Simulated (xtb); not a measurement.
# SbF3 (SMILES [F][Sb]([F])[F]): GFN0-xTB

Aim: the electronic atomisation energy of SbF3 at GFN0-xTB, from 3 runs. 

Program for the calculation: xtb 6.7.1.

6 further runs of the same task are left out: 6 set aside as unsound or not needed.

## Step 1: The molecule

SbF3 has 4 atoms, charge 0, and is taken as a singlet. As SMILES, `[F][Sb]([F])[F]`. The shape comes from GFN2-xTB, which is rough for such elements, and wasn't checked as a minimum.

Bond lengths: Sb1–F2 1.950 Å, Sb1–F3 1.950 Å, Sb1–F4 1.951 Å. Angles: F2–Sb1–F3 88.2°, F2–Sb1–F4 88.1°, F3–Sb1–F4 88.0°.

## Step 2: Energy and gradient at GFN0-xTB

Input file input.inp:

```
$chrg 0
$spin 0
$end
```

Input file struc.xyz:

```xyz
4

Sb    -0.00427000     0.00558000     0.87211000
F      1.56830000    -0.02905000    -0.28023000
F     -0.75898000     1.36626000    -0.30407000
F     -0.80505000    -1.34280000    -0.28781000
```

Started as:

```
$ xtb --json --grad --gfn0 --input input.inp -- struc.xyz | tee out.txt
```

What it wrote:

```text
* xtb version 6.7.1
[...]
          :  # basis functions                  22          :
[...]
          :  # electrons                        26          :
[...]
 Zeroth order Hamiltonian       ...        0 min,  0.000 sec ( 14.828%)
[...]
         ::                     SUMMARY                     ::
         :::::::::::::::::::::::::::::::::::::::::::::::::::::
         :: total energy             -14.279694370947 Eh    ::
         :: gradient norm              0.017888136094 Eh/a0 ::
         :: HOMO-LUMO gap              4.458836835368 eV    ::
         ::.................................................::
         :: H0 energy                -14.196390916313 Eh    ::
         :: repulsion energy           0.009718155149 Eh    ::
         :: electrostat energy        -0.092328013857 Eh    ::
         :: -> Gsolv                   0.000000000000 Eh    ::
         ::    -> Gsasa                0.000000000000 Eh    ::
         ::    -> Gshift               0.000000000000 Eh    ::
         :: dispersion energy         -0.000693595927 Eh    ::
         :: short-range corr.          0.000000000000 Eh    ::
         :: add. restraining           0.000000000000 Eh    ::
         :: total charge              -0.000000000000 e     ::
         :::::::::::::::::::::::::::::::::::::::::::::::::::::
[...]
        13        2.0000           -0.4271727             -11.6240 (HOMO)
        14                         -0.2633135              -7.1651 (LUMO)
[...]
          | TOTAL ENERGY              -14.279694370947 Eh   |
          | GRADIENT NORM               0.017888136094 Eh/α |
          | HOMO-LUMO GAP               4.458836835368 eV   |
           -------------------------------------------------
[...]
```

Standard error:

```text
normal termination of xtb
```

Wall time 0.03 s (1 thread of Intel Xeon Platinum 8559C (Emerald Rapids), shared host).

## Step 3: The F atom: the energy at GFN0-xTB

Input file coord:

```
$coord
      0.000000000000      0.000000000000      0.000000000000  f
$end
```

Run the same way, it converges to -3.78100 Eh (log not shown).

## Step 4: The Sb atom: a single-point energy at GFN0-xTB

Input file input.xyz:

```xyz
1

Sb     0.00000     0.00000     0.00000
```

Started as:

```
$ xtb -c 0 --uhf 3 --sp --gfn 0 --json -- input.xyz > xtb.out 2> xtb.err
```

What it wrote:

```text
* xtb version 6.7.1
[...]
          :  # basis functions                  10          :
[...]
          :  # electrons                         5          :
[...]
 Zeroth order Hamiltonian       ...        0 min,  0.000 sec ( 21.960%)
[...]
         ::                     SUMMARY                     ::
         :::::::::::::::::::::::::::::::::::::::::::::::::::::
         :: total energy              -2.425472300610 Eh    ::
         :: gradient norm              0.000000000000 Eh/a0 ::
         :: HOMO-LUMO gap              9.558212600000 eV    ::
         ::.................................................::
         :: H0 energy                 -2.425472300610 Eh    ::
         :: repulsion energy           0.000000000000 Eh    ::
         :: electrostat energy         0.000000000000 Eh    ::
         :: -> Gsolv                   0.000000000000 Eh    ::
         ::    -> Gsasa                0.000000000000 Eh    ::
         ::    -> Gshift               0.000000000000 Eh    ::
         :: dispersion energy          0.000000000000 Eh    ::
         :: short-range corr.          0.000000000000 Eh    ::
         :: add. restraining           0.000000000000 Eh    ::
         :: total charge               0.000000000000 e     ::
         :::::::::::::::::::::::::::::::::::::::::::::::::::::
[...]
         4        1.0000           -0.3397911              -9.2462 (HOMO)
         5                          0.0114668               0.3120 (LUMO)
[...]
          | TOTAL ENERGY               -2.425472300610 Eh   |
          | GRADIENT NORM               0.000000000000 Eh/α |
          | HOMO-LUMO GAP               9.558212600000 eV   |
           -------------------------------------------------
[...]
```

Standard error:

```text
normal termination of xtb
```

Wall time 0.03 s (1 thread of Intel Xeon Platinum 8559C (Emerald Rapids), shared host).

## Step 5: What came out

At GFN0-xTB:

| quantity | value |
| --- | --- |
| molecule: total energy | -14.27969 Eh |
| molecule: dipole moment | 8.74 D |
| molecule: HOMO energy | -11.62 eV |
| molecule: LUMO energy | -7.17 eV |
| molecule: HOMO–LUMO gap | 4.46 eV |
| molecule: dispersion energy | -1.82 kJ/mol |
| molecule: largest force on an atom | 0.530 eV/Å |
| molecule: mean polarisability (D4 model) | 50.4 bohr³ |
| F atom: total energy | -3.78100 Eh |
| F atom: dipole moment | 0.00 D |
| F atom: HOMO energy (partly filled) | -12.10 eV |
| F atom: mean polarisability (D4 model) | 3.6 bohr³ |
| Sb atom: total energy | -2.42547 Eh |
| Sb atom: dipole moment | 0.00 D |
| Sb atom: HOMO energy (partly filled) | -9.25 eV |
| Sb atom: LUMO energy | 0.31 eV |
| Sb atom: mean polarisability (D4 model) | 44.8 bohr³ |
| electronic atomisation energy | 13.911 eV |

**Reading.** The method runs without spin polarisation, so open shells lack the exchange term that lowers high spin: such energies come out too high. The largest force (molecule) is 0.53 eV/Å: the shape isn't a stationary point for this species at this level. Taking the molecule apart into free atoms costs 13.91 eV (1342 kJ/mol), before zero-point energy and without spin-orbit coupling. Tight-binding and semi-empirical models aren't fitted to free atoms, so this value can be far from the true one.
